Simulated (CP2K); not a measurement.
# BI3 (boron triiodide): GFN1-xTB

What is the vertical ionisation energy of BI3 (boron triiodide) at GFN1-xTB? 

The results are computed with CP2K 2026.2.

9 further runs of the same task are left out: 4 that didn't finish, 5 set aside as unsound or not needed.

## 1. The system as given

BI3 has 4 atoms, charge 0, and is taken as a singlet. SMILES: `IB(I)I`. Geometry: relaxed at PBE0-D4/def2-TZVP.

Bond lengths: I1–B2 2.110 Å, B2–I3 2.110 Å, B2–I4 2.110 Å. Angles: I1–B2–I3 120.0°, I1–B2–I4 120.0°, I3–B2–I4 120.0°.

## 2. The energy at GFN1-xTB

Contents of run.inp:

```
&FORCE_EVAL
   METHOD Quickstep
   &DFT
      &QS
         METHOD XTB
         EPS_DEFAULT 1.0E-10
         &XTB
            GFN_TYPE 1
            CHECK_ATOMIC_CHARGES F
         &END
      &END
      &POISSON
         PERIODIC NONE
         POISSON_SOLVER ANALYTIC
      &END
      &SCF
         SCF_GUESS ATOMIC
         EPS_SCF 1.0E-07
         MAX_SCF 80
         ADDED_MOS 8
         &DIAGONALIZATION
            ALGORITHM STANDARD
         &END
         &MIXING
            METHOD BROYDEN_MIXING
            ALPHA 0.2
            NBUFFER 8
         &END
         &SMEAR ON
            METHOD FERMI_DIRAC
            ELECTRONIC_TEMPERATURE [K] 300
         &END
      &END
      &PRINT
         &MOMENTS
            PERIODIC F
            REFERENCE COM
            MAX_MOMENT 1
         &END
         &MO ON
            ENERGIES T
            OCCUPATION_NUMBERS T
            NDIGITS 6
            &EACH
               QS_SCF 0
            &END
            ADD_LAST NUMERIC
         &END
         &HIRSHFELD OFF
         &END
      &END
   &END
   &SUBSYS
      &CELL
         ABC 19.2 18.3 19.2
         PERIODIC NONE
      &END
      &COORD
         I     -1.308500    -0.295200     1.615600
         B      0.013900    -0.015100    -0.005100
         I      1.876800    -1.006300    -0.030300
         I     -0.526500     1.256300    -1.600500
      &END
      &TOPOLOGY
         &CENTER_COORDINATES
         &END
      &END
   &END
&END

&GLOBAL
   PROJECT run
   RUN_TYPE ENERGY
   PRINT_LEVEL MEDIUM
&END
```

The run is started by

```sh
$ OMP_NUM_THREADS=1 cp2k.psmp -i run.inp -o run.out
```

The program printed:

```text
CP2K| version string:                                       CP2K version 2026.2
[...]
 GLOBAL| Method name                                                        CP2K
[...]
 GLOBAL| Run type                                                         ENERGY
[...]
                             - Atoms:                                          4
[...]
                             - Spherical basis functions:                     31
[...]
 Number of electrons:                                                         24
[...]
     1 NoMix/Diag. 0.20E+00    0.0     0.56965740       -13.2905363643 -1.33E+01
[...]
    13 Broy./Diag. 0.20E+00    0.0     0.00000006       -13.3238718448 -1.42E-08
  *** SCF run converged in    13 steps ***
[...]
  Fermi energy:                                                -0.29150265174521
[...]
 TB_DIPOLE| Moment [Debye]          0.00011897      -0.00009022      -0.00007449
 TB_DIPOLE| Derivative [a.u.]       0.00000000       0.00000000       0.00000000
[...]
 ENERGY| Total FORCE_EVAL ( QS ) energy [hartree]            -13.323871844750835
[...]
```

Run time: 0.52 s. Hardware: 1 thread of Arm Neoverse N1, shared host; peak memory 0.33 GiB.

## 3. The doublet cation at the same level

Contents of gas.inp:

```
&GLOBAL
   PROJECT gas
   RUN_TYPE ENERGY
   PRINT_LEVEL MEDIUM
&END

&FORCE_EVAL
   METHOD QUICKSTEP
   &DFT
      CHARGE 1
      MULTIPLICITY 2
      SPIN_POLARIZED T
      &QS
         METHOD XTB
         EPS_DEFAULT 1.0E-10
         &XTB
            GFN_TYPE 1
            CHECK_ATOMIC_CHARGES F
         &END
      &END
      &POISSON
         PERIODIC NONE
         POISSON_SOLVER ANALYTIC
      &END
      &SCF
         SCF_GUESS ATOMIC
         EPS_SCF 1.0E-07
         MAX_SCF 80
         ADDED_MOS 8
         &DIAGONALIZATION
            ALGORITHM STANDARD
         &END
         &MIXING
            METHOD BROYDEN_MIXING
            ALPHA 0.2
            NBUFFER 8
         &END
         &SMEAR ON
            METHOD FERMI_DIRAC
            ELECTRONIC_TEMPERATURE [K] 300
            FIXED_MAGNETIC_MOMENT 1.0
         &END
      &END
      &PRINT
         &MOMENTS
            PERIODIC F
            REFERENCE COM
            MAX_MOMENT 1
         &END
         &MO ON
            ENERGIES T
            OCCUPATION_NUMBERS T
            NDIGITS 6
            &EACH
               QS_SCF 0
            &END
            ADD_LAST NUMERIC
         &END
         &HIRSHFELD OFF
         &END
      &END
   &END
   &SUBSYS
      &CELL
         ABC [angstrom] 19.2 18.3 19.2
         PERIODIC NONE
      &END
      &COORD
         I     -1.308500    -0.295200     1.615600
         B      0.013900    -0.015100    -0.005100
         I      1.876800    -1.006300    -0.030300
         I     -0.526500     1.256300    -1.600500
      &END
      &TOPOLOGY
         &CENTER_COORDINATES
         &END
      &END
   &END
&END
```

The run is started by

```sh
$ OMP_NUM_THREADS=1 cp2k.psmp -i gas.inp > gas.out 2>&1
```

The program printed:

```text
CP2K| version string:                                       CP2K version 2026.2
[...]
 GLOBAL| Method name                                                        CP2K
[...]
 GLOBAL| Run type                                                         ENERGY
[...]
                             - Atoms:                                          4
[...]
                             - Spherical basis functions:                     31
[...]
 Number of electrons:                                                         12
[...]
     1 NoMix/Diag. 0.20E+00    0.0     0.20052585       -12.7851895577 -1.28E+01
[...]
    46 Broy./Diag. 0.20E+00    0.0     0.00000009       -12.8022306584  6.78E-08
  *** SCF run converged in    46 steps ***
[...]
  Fermi energy:                                                -0.59216321260584
[...]
 TB_DIPOLE| Moment [Debye]          0.00007187      -0.00011294      -0.00005264
 TB_DIPOLE| Derivative [a.u.]       0.00000000       0.00000000       0.00000000
[...]
 ENERGY| Total FORCE_EVAL ( QS ) energy [hartree]            -12.802230658434537
[...]
```

It took 0.62 s on 1 thread of Arm Neoverse N1, shared host; peak memory 0.33 GiB.

## 4. What came out

At GFN1-xTB:

| quantity | value |
| --- | --- |
| singlet BI3: total energy | -13.32387 Eh |
| singlet BI3: dipole moment (from atomic charges alone) | 0.00 D |
| singlet BI3: HOMO energy | -10.77 eV |
| singlet BI3: LUMO energy | -7.04 eV |
| singlet BI3: HOMO–LUMO gap | 3.73 eV |
| singlet BI3: dispersion energy | -6.44 kJ/mol |
| doublet cation: total energy | -12.80223 Eh |
| doublet cation: HOMO energy (highest over α and β) | -17.59 eV |
| doublet cation: LUMO energy (lowest over α and β) | -17.59 eV |
| doublet cation: dispersion energy | -6.44 kJ/mol |
| vertical ionisation energy (to the doublet cation) | 14.195 eV |

What this shows: Removing an electron at fixed nuclei costs 14.19 eV (327 kcal/mol). xTB total energies overstate such differences by several eV unless an empirical shift is taken off; none is applied here.
